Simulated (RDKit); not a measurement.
# CH6FNSi (SMILES NC[SiH2]F) at 3 levels

We compute a comparison of 3 runs (MMFF94, UFF, extended Hückel) of CH6FNSi. 

Program for the calculation: RDKit 2026.09.1.

1 further run of the same task is left out (set aside as unsound or not needed).

## Step 1: The structure to begin with

CH6FNSi: 10 atoms, total charge 0, spin state singlet. SMILES: `NC[SiH2]F`. The coordinates come from a GFN2-xTB relaxation. This is one conformer, not always the lowest.

Bond lengths: N1–C2 1.460 Å, C2–Si3 1.902 Å, Si3–F4 1.617 Å, N1–H5 1.014 Å, N1–H6 1.015 Å, C2–H7 1.094 Å, C2–H8 1.103 Å, Si3–H9 1.458 Å, Si3–H10 1.452 Å. Some angles: N1–C2–Si3 110.7°, C2–Si3–F4 106.2°, N1–C2–H7 107.1°, N1–C2–H8 112.8°, Si3–C2–H7 109.6°, Si3–C2–H8 110.3°, C2–N1–H5 110.3°, C2–N1–H6 110.5°, C2–Si3–H9 112.1°, C2–Si3–H10 113.3°.

## Step 2: A single-point energy at MMFF94 (run 1)

mol.sdf reads:

```

     RDKit          3D

 10  9  0  0  0  0  0  0  0  0999 V2000
   -0.3031    1.4042    0.5912 N   0  0  0  0  0  0  0  0  0  0  0  0
   -0.5402   -0.0278    0.4300 C   0  0  0  0  0  0  0  0  0  0  0  0
    0.8403   -0.8266   -0.6065 Si  0  0  0  0  0  4  0  0  0  0  0  0
    0.4300   -2.3801   -0.7839 F   0  0  0  0  0  0  0  0  0  0  0  0
   -0.3252    1.8675   -0.3105 H   0  0  0  0  0  0  0  0  0  0  0  0
   -1.0294    1.8227    1.1637 H   0  0  0  0  0  0  0  0  0  0  0  0
   -0.5472   -0.4667    1.4319 H   0  0  0  0  0  0  0  0  0  0  0  0
   -1.5266   -0.2515   -0.0102 H   0  0  0  0  0  0  0  0  0  0  0  0
    0.8729   -0.3075   -1.9688 H   0  0  0  0  0  0  0  0  0  0  0  0
    2.1285   -0.8342    0.0631 H   0  0  0  0  0  0  0  0  0  0  0  0
  2  1  1  0
  3  2  1  0
  4  3  1  0
  5  1  1  0
  6  1  1  0
  7  2  1  0
  8  2  1  0
  9  3  1  0
 10  3  1  0
M  END
$$$$
```

run.py reads:

```python
# MMFF94 energy with RDKit
import json
import numpy as np
from rdkit import Chem
from rdkit.Chem import AllChem

mol = Chem.MolFromMolFile("mol.sdf", removeHs=False)
symbols = [a.GetSymbol() for a in mol.GetAtoms()]
start = mol.GetConformer().GetPositions().copy()

props = AllChem.MMFFGetMoleculeProperties(mol, mmffVariant="MMFF94")
ff = AllChem.MMFFGetMoleculeForceField(mol, props)
e = ff.CalcEnergy()
g = np.array(ff.CalcGrad()).reshape(-1, 3)
print(f"MMFF94 energy {e:.5f} kcal/mol, gradient norm {np.linalg.norm(g):.4f} kcal/mol/angstrom")
print("atom  type  charge   gradient")
for i, a in enumerate(symbols):
    print(f"{a:<2}{i + 1:<3} {props.GetMMFFAtomType(i):4d} {props.GetMMFFPartialCharge(i):8.4f}  " + " ".join(f"{c:9.4f}" for c in g[i]))
names = ["Bond", "Angle", "StretchBend", "Oop", "Torsion", "VdW", "Ele"]
terms = []
for name in names:
    for other in names:
        getattr(props, f"SetMMFF{other}Term")(other == name)
    terms.append(AllChem.MMFFGetMoleculeForceField(mol, props).CalcEnergy())
    print(f"{name:<12} {terms[-1]:11.5f} kcal/mol")
json.dump(dict(symbols=symbols, start=start.tolist(), energy=e, gradient=g.tolist(), charges_other=[props.GetMMFFPartialCharge(i) for i in range(len(symbols))], atom_types=[str(props.GetMMFFAtomType(i)) for i in range(len(symbols))], energy_term_names=names, energy_terms=terms), open("results.json", "w"))
```

Run with:

```bash
$ python run.py
```

Log:

```text
MMFF94 energy 56.14460 kcal/mol, gradient norm 37.4662 kcal/mol/angstrom
atom  type  charge   gradient
N 1      8  -0.9900    -2.4132   -1.7532   -0.9461
C 2      1   0.1895    -3.5086    5.4687   -0.2710
Si3     19   0.8915    19.7086   21.0921   -4.7174
F 4     11  -0.4110    -0.3774   -3.8779   -1.8152
H 5     23   0.3600     3.1470   -4.8145    4.4143
H 6     23   0.3600     4.3512   -0.9373   -1.2044
H 7      5   0.0000    -2.0542    3.7841    0.4873
H 8      5   0.0000    -5.1681   -6.3385    1.0811
H 9      5  -0.2000    -2.0683   -8.6089    7.9297
H 10     5  -0.2000   -11.6171   -4.0147   -4.9583
Bond             1.39428 kcal/mol
Angle            1.37794 kcal/mol
StretchBend     -0.33561 kcal/mol
Oop              0.00000 kcal/mol
Torsion         -1.49691 kcal/mol
VdW              0.11930 kcal/mol
Ele             55.08560 kcal/mol
```

It took 0.2 s on 1 thread of Intel Xeon Platinum 8488C (Sapphire Rapids), shared host.

## Step 3: The energy at UFF (run 2)

mol.xyz reads:

```xyz
10

N     -0.303060     1.404180     0.591160
C     -0.540240    -0.027810     0.429960
Si     0.840280    -0.826620    -0.606480
F      0.430040    -2.380050    -0.783900
H     -0.325200     1.867530    -0.310500
H     -1.029370     1.822720     1.163740
H     -0.547240    -0.466680     1.431930
H     -1.526620    -0.251530    -0.010220
H      0.872900    -0.307520    -1.968830
H      2.128510    -0.834210     0.063130
```

job.py reads:

```python
# UFF energy with RDKit
import json
import numpy as np
from rdkit import Chem
from rdkit.Chem import AllChem
from rdkit.Chem import rdDetermineBonds

m = Chem.MolFromXYZFile("mol.xyz")
rdDetermineBonds.DetermineBonds(m, charge=0)
print("perceived SMILES:", Chem.MolToSmiles(Chem.RemoveHs(m)))
symbols = [a.GetSymbol() for a in m.GetAtoms()]
start = m.GetConformer().GetPositions().copy()

ff = AllChem.UFFGetMoleculeForceField(m)
e = ff.CalcEnergy()
g = np.array(ff.CalcGrad()).reshape(-1, 3)
print(f"UFF energy {e:.5f} kcal/mol, gradient norm {np.linalg.norm(g):.4f} kcal/mol/angstrom")
json.dump(dict(symbols=symbols, start=start.tolist(), energy=e, gradient=g.tolist()), open("results.json", "w"))
```

Run with:

```bash
$ python job.py
```

Log:

```text
perceived SMILES: NC[SiH2]F
UFF energy 5.10710 kcal/mol, gradient norm 82.9182 kcal/mol/angstrom
```

Wall time 0.2 s (1 thread of Intel Xeon Platinum 8488C (Sapphire Rapids), shared host).

## Step 4: The charge distribution at extended Hückel (run 3)

mol.xyz is that of step 3.

ff.py reads:

```python
import json
import numpy as np
from rdkit import Chem
from rdkit.Chem import AllChem
from rdkit.Chem import rdDetermineBonds
from rdkit.Chem import rdEHTTools

mol = Chem.MolFromXYZFile("mol.xyz")
symbols = [a.GetSymbol() for a in mol.GetAtoms()]
start = mol.GetConformer().GetPositions().copy()

ok, res = rdEHTTools.RunMol(mol, keepOverlapAndHamiltonianMatrices=True)
if not ok:
    raise RuntimeError("the extended Hueckel run failed")
eps = np.array(res.GetOrbitalEnergies())
nel = res.numElectrons
homo = (nel + 1) // 2 - 1
print(f"{res.numOrbitals} orbitals, {nel} valence electrons, sum of one-electron energies {res.totalEnergy:.4f} eV")
for i in range(max(0, homo - 5), min(len(eps), homo + 4)):
    print(f"{i + 1:4d} {eps[i]:10.4f} eV", "(HOMO)" if i == homo else "(LUMO)" if i == homo + 1 else "")
q = np.array(res.GetAtomicCharges())
print("Mulliken charges:", " ".join(f"{a}{i + 1}={c:+.3f}" for i, (a, c) in enumerate(zip(symbols, q))))
op = res.GetReducedOverlapPopulationMatrix()
pairs = [(k, i, op[i * (i + 1) // 2 + k]) for i in range(len(symbols)) for k in range(i) if abs(op[i * (i + 1) // 2 + k]) > 0.1]
print("reduced overlap populations above 0.1")
for k, i, p in pairs:
    print(f"  {symbols[k]}{k + 1}-{symbols[i]}{i + 1} {p:7.3f}")
json.dump(dict(symbols=symbols, start=start.tolist(), energy=res.totalEnergy * 23.060548, homo=eps[homo], lumo=eps[homo + 1] if homo + 1 < len(eps) else None, orbital_energies=eps.round(4).tolist(), charges_mulliken=q.tolist(), bond_orders=[[k + 1, i + 1, round(p, 4)] for k, i, p in pairs], nel=nel), open("results.json", "w"))
```

Run with:

```bash
$ python ff.py
```

Log:

```text
22 orbitals, 26 valence electrons, sum of one-electron energies -510.8897 eV
   8   -16.5996 eV
   9   -15.9390 eV
  10   -15.2285 eV
  11   -14.7377 eV
  12   -13.5297 eV
  13   -12.6936 eV (HOMO)
  14     0.8976 eV (LUMO)
  15     1.8759 eV
  16     4.0300 eV
Mulliken charges: N1=-0.665 C2=-0.142 Si3=+1.479 F4=-0.710 H5=+0.228 H6=+0.225 H7=+0.021 H8=+0.013 H9=-0.229 H10=-0.221
reduced overlap populations above 0.1
  N1-C2   0.655
  C2-Si3   0.690
  Si3-F4   0.393
  N1-H5   0.733
  N1-H6   0.730
  C2-H7   0.794
  C2-H8   0.779
  Si3-H9   0.746
  Si3-H10   0.750
```

It took 0.18 s on 1 thread of Intel Xeon Platinum 8488C (Sapphire Rapids), shared host.

Atomic charges (e):

```
atom  Mulliken
  N1    -0.665
  C2    -0.142
 Si3    +1.479
  F4    -0.710
  H5    +0.228
  H6    +0.225
  H7    +0.021
  H8    +0.013
  H9    -0.229
 H10    -0.221
```

## Step 5: The series

```
run            level        task  energy (Eh)  largest force (eV/Å)  wall time
  1           MMFF94      energy     0.089472                 1.268      0.2 s
  2              UFF      energy     0.008139                 1.691      0.2 s
  3  extended Hückel  properties   -18.774849                     –     0.18 s
```

## Step 6: Results

| quantity | value |
| --- | --- |
| run 3: sum of orbital energies | -18.77485 Eh |
| run 3: HOMO energy | -12.69 eV |
| run 3: LUMO energy | 0.90 eV |
| run 3: HOMO–LUMO gap | 13.59 eV |

In words: Force-field and semi-empirical energies have zeros of their own, so their totals don't compare. All runs together took 0.58 s, the longest 0.2 s.
